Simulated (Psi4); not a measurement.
# C2F6O (SMILES FC(F)(F)OC(F)(F)F) at M06-L/def2-SVP

Aim: the vertical ionisation energy of C2F6O at M06-L/def2-SVP, from 2 runs. The job is set up through a QCSchema input.

The results are computed with Psi4 1.11.

### Step 1. The system as given

C2F6O has 9 atoms, charge 0, and is taken as a singlet. As SMILES, `FC(F)(F)OC(F)(F)F`. The shape is that of a PBE0-D4/def2-TZVP optimisation.

Bond lengths: F1–C2 1.316 Å, C2–F3 1.325 Å, C2–F4 1.324 Å, C2–O5 1.371 Å, O5–C6 1.371 Å, C6–F7 1.316 Å, C6–F8 1.324 Å, C6–F9 1.325 Å. Some angles: F1–C2–F3 109.4°, F1–C2–F4 108.9°, F1–C2–O5 106.5°, F3–C2–F4 108.3°, F3–C2–O5 112.3°, F4–C2–O5 111.4°, C2–O5–C6 120.1°, O5–C6–F7 106.5°, O5–C6–F8 111.4°, O5–C6–F9 112.3°.

### Step 2. The energy at M06-L/def2-SVP

File c2f6o.json:

```json
{
  "schema_name": "qcschema_input",
  "schema_version": 1,
  "molecule": {
    "schema_name": "qcschema_molecule",
    "schema_version": 2,
    "symbols": ["F", "C", "F", "F", "O", "C", "F", "F", "F"],
    "geometry": [3.92437535, -0.72661859, -1.88925369, 1.46975339, -0.81161847, -1.49492454, 0.30211052, 0.57315393, -3.22438299, 0.69424758, -3.17914295, -1.72917499, 1.07837221, 0.07857481, 0.90687957, -1.29058846, 0.82467648, 1.64559241, -1.25876547, 0.92052339, 4.13109249, -1.85213947, 3.09491786, 0.7555503, -3.06734675, -0.77444756, 0.89862146],
    "molecular_charge": 0,
    "molecular_multiplicity": 1,
    "fix_symmetry": "c1"
  },
  "driver": "energy",
  "model": {
    "method": "m06-l",
    "basis": "def2-SVP"
  },
  "keywords": {
    "reference": "rks",
    "puream": true,
    "e_convergence": 1e-09,
    "d_convergence": 1e-08,
    "scf_type": "pk",
    "dft_radial_points": 99,
    "dft_spherical_points": 590,
    "scf_properties": ["QUADRUPOLE", "WIBERG_LOWDIN_INDICES", "MULLIKEN_CHARGES"]
  }
}
```

Run with:

```
psi4 --qcschema c2f6o.json -n 1 --memory 2200MB
```

stdout:

```text
[...]
  Running in c1 symmetry.
[...]
  Nuclear repulsion =  565.577163981826175
[...]
  Multiplicity = 1
[...]
  Nalpha       = 37
  Nbeta        = 37
[...]
    Number of basis functions: 126
[...]
   @RKS iter   1:  -749.67369052500703    1.02146e-01   5.97058e-03 DIIS/ADIIS
[...]
   @RKS iter  11:  -749.84688145531368    1.02318e-12   6.99869e-09 DIIS
[...]
  @RKS Final Energy:  -749.84688145531368
   => Energetics <=
    Nuclear Repulsion Energy =            565.5771639818261747
    One-Electron Energy =               -2164.9115386752973791
    Two-Electron Energy =                 931.6836949801215724
    DFT Exchange-Correlation Energy =     -82.1962017419642166
    Empirical Dispersion Energy =           0.0000000000000000
    VV10 Nonlocal Energy =                  0.0000000000000000
    Total Energy =                       -749.8468814553136781
[...]
 Multipole Moments:
 ------------------------------------------------------------------------------------
     Multipole            Electronic (a.u.)      Nuclear  (a.u.)        Total (a.u.)
 ------------------------------------------------------------------------------------
 L = 1.  Multiply by 2.5417464519 to convert [e a0] to [Debye]
 Dipole X            :         -0.5633262            0.5431886           -0.0201376
 Dipole Y            :         -0.0410525            0.0395780           -0.0014745
 Dipole Z            :         -0.4737398            0.4568062           -0.0169336
 Magnitude           :                                                    0.0263523
 L = 2.  Multiply by 1.3450342976 to convert [e a0^2] to [Debye ang]
 Quadrupole XX       :       -340.3348400          305.8040612          -34.5307788
 Quadrupole XY       :         97.4942406          -97.4759106            0.0183300
[...]
  Mulliken Charges: (a.u.)
   Center  Symbol    Alpha    Beta     Spin     Total
       1     F     4.58441  4.58441  0.00000 -0.16882
       2     C     2.63432  2.63432  0.00000  0.73137
       3     F     4.59575  4.59575  0.00000 -0.19149
       4     F     4.59218  4.59218  0.00000 -0.18436
       5     O     4.18670  4.18670  0.00000 -0.37340
       6     C     2.63431  2.63431  0.00000  0.73138
       7     F     4.58441  4.58441  0.00000 -0.16882
       8     F     4.59218  4.59218  0.00000 -0.18436
       9     F     4.59575  4.59575  0.00000 -0.19149
   Total alpha = 37.00000, Total beta = 37.00000, Total charge =  0.00000
[...]
```

The result, in JSON:

```text
{
 "driver": "energy",
 "model": {
  "method": "m06-l",
  "basis": "def2-SVP"
 },
 "success": true,
 "return_result": -749.8468814553137,
 "properties": {
  "calcinfo_nbasis": 126,
  "calcinfo_nmo": 126,
  "calcinfo_nalpha": 37,
  "calcinfo_nbeta": 37,
  "calcinfo_natom": 9,
  "nuclear_repulsion_energy": 565.5771639818262,
  "return_energy": -749.8468814553137,
  "scf_one_electron_energy": -2164.9115386752974,
  "scf_two_electron_energy": 931.6836949801216,
  "scf_xc_energy": -82.19620174196422,
  "scf_dipole_moment": [-0.020137635080136773, -0.0014745120273215173, -0.01693358615735452],
  "scf_total_energy": -749.8468814553137,
  "scf_iterations": 11
 }
}
```

Wall time 59 s (1 thread of Intel Xeon Platinum 8375C at 2.90GHz (Ice Lake), shared host); peak memory 0.89 GiB.

### Step 3. The doublet cation: energy and forces at UM06-L/def2-SVP

File input.json:

```json
{
 "schema_name": "qcschema_input",
 "schema_version": 1,
 "molecule": {
  "schema_name": "qcschema_molecule",
  "schema_version": 2,
  "symbols": ["F", "C", "F", "F", "O", "C", "F", "F", "F"],
  "geometry": [3.92437535, -0.72661859, -1.88925369, 1.46975339, -0.81161847, -1.49492454, 0.30211052, 0.57315393, -3.22438299, 0.69424758, -3.17914295, -1.72917499, 1.07837221, 0.07857481, 0.90687957, -1.29058846, 0.82467648, 1.64559241, -1.25876547, 0.92052339, 4.13109249, -1.85213947, 3.09491786, 0.7555503, -3.06734675, -0.77444756, 0.89862146],
  "molecular_charge": 1,
  "molecular_multiplicity": 2,
  "fix_symmetry": "c1",
  "fix_com": true,
  "fix_orientation": true
 },
 "driver": "gradient",
 "model": {
  "method": "m06-l",
  "basis": "def2-SVP"
 },
 "keywords": {
  "reference": "uks",
  "puream": true,
  "e_convergence": 1e-09,
  "d_convergence": 1e-08,
  "scf_type": "pk",
  "dft_radial_points": 99,
  "dft_spherical_points": 590,
  "maxiter": 100,
  "scf_properties": ["MAYER_INDICES", "MULLIKEN_CHARGES", "QUADRUPOLE"]
 }
}
```

Run with:

```
psi4 --qcschema input.json -n 1 --memory 2200MB
```

stdout:

```text
[...]
  Running in c1 symmetry.
[...]
  Nuclear repulsion =  565.577163981826061
[...]
  Multiplicity = 2
[...]
  Nalpha       = 37
  Nbeta        = 36
[...]
    Number of basis functions: 126
[...]
   @UKS iter   1:  -749.22609285431474    5.49744e-01   4.90298e-03 ADIIS/DIIS
[...]
   @UKS iter  19:  -749.34890833869906   -3.41061e-13   7.34090e-09 DIIS
[...]
   @S^2 Observed:                7.531820414E-01
[...]
  @UKS Final Energy:  -749.34890833869906
   => Energetics <=
    Nuclear Repulsion Energy =            565.5771639818260610
    One-Electron Energy =               -2145.4631931118697139
    Two-Electron Energy =                 912.1957189019655061
    DFT Exchange-Correlation Energy =     -81.6585981106209573
    Empirical Dispersion Energy =           0.0000000000000000
    VV10 Nonlocal Energy =                  0.0000000000000000
    Total Energy =                       -749.3489083386990615
[...]
 Multipole Moments:
 ------------------------------------------------------------------------------------
     Multipole            Electronic (a.u.)      Nuclear  (a.u.)        Total (a.u.)
 ------------------------------------------------------------------------------------
 L = 1.  Multiply by 2.5417464519 to convert [e a0] to [Debye]
 Dipole X            :          1.7750547           -1.6156969            0.1593578
 Dipole Y            :          0.1292254           -0.1175787            0.0116467
 Dipole Z            :          1.4929120           -1.3588830            0.1340290
 Magnitude           :                                                    0.2085530
 L = 2.  Multiply by 1.3450342976 to convert [e a0^2] to [Debye ang]
 Quadrupole XX       :       -335.0159864          305.8353507          -29.1806357
 Quadrupole XY       :         96.1095420          -97.4736339           -1.3640919
[...]
  -Total Gradient:
     Atom            X                  Y                   Z
    ------   -----------------  -----------------  -----------------
       1        0.013085586285    -0.003825211387    -0.010842975752
       2       -0.032618732869     0.024128109677     0.082413000895
       3       -0.000577520959     0.001945079228    -0.020606965019
       4        0.000943338351    -0.009594801493    -0.016866400855
       5       -0.012176409377    -0.000892412356    -0.010247544148
       6        0.077524134799    -0.020849440845    -0.044645442804
       7       -0.008781588172     0.004137436861     0.014467219114
       8       -0.017225764211     0.008412654629     0.003174584536
       9       -0.020172653597    -0.003460277642     0.003155926543
[...]
```

Wall time 2.7 min (1 thread of Intel Xeon Platinum 8375C at 2.90GHz (Ice Lake), shared host); peak memory 0.89 GiB.

### Step 4. Summary of results

Level: M06-L/def2-SVP.

| quantity | value |
| --- | --- |
| singlet C2F6O: total energy | -749.84688 Eh |
| singlet C2F6O: dipole moment | 0.07 D |
| singlet C2F6O: HOMO energy | -9.83 eV |
| singlet C2F6O: LUMO energy | 2.91 eV |
| singlet C2F6O: HOMO–LUMO gap | 12.74 eV |
| doublet cation: total energy | -749.34891 Eh |
| doublet cation: HOMO energy (highest over α and β) | -17.46 eV |
| doublet cation: LUMO energy (lowest over α and β) | -17.08 eV |
| doublet cation: ⟨S²⟩ | 0.753 |
| doublet cation: largest force on an atom | 4.724 eV/Å |
| vertical ionisation energy (to the doublet cation) | 13.551 eV |

**Reading.** Removing an electron at fixed nuclei costs 13.55 eV (1307 kJ/mol). The negative HOMO energy of the first species, 9.83 eV, lies 3.72 eV below that difference. Mulliken charges (doublet cation) run from -0.11 on O5 to +0.76 on C6.
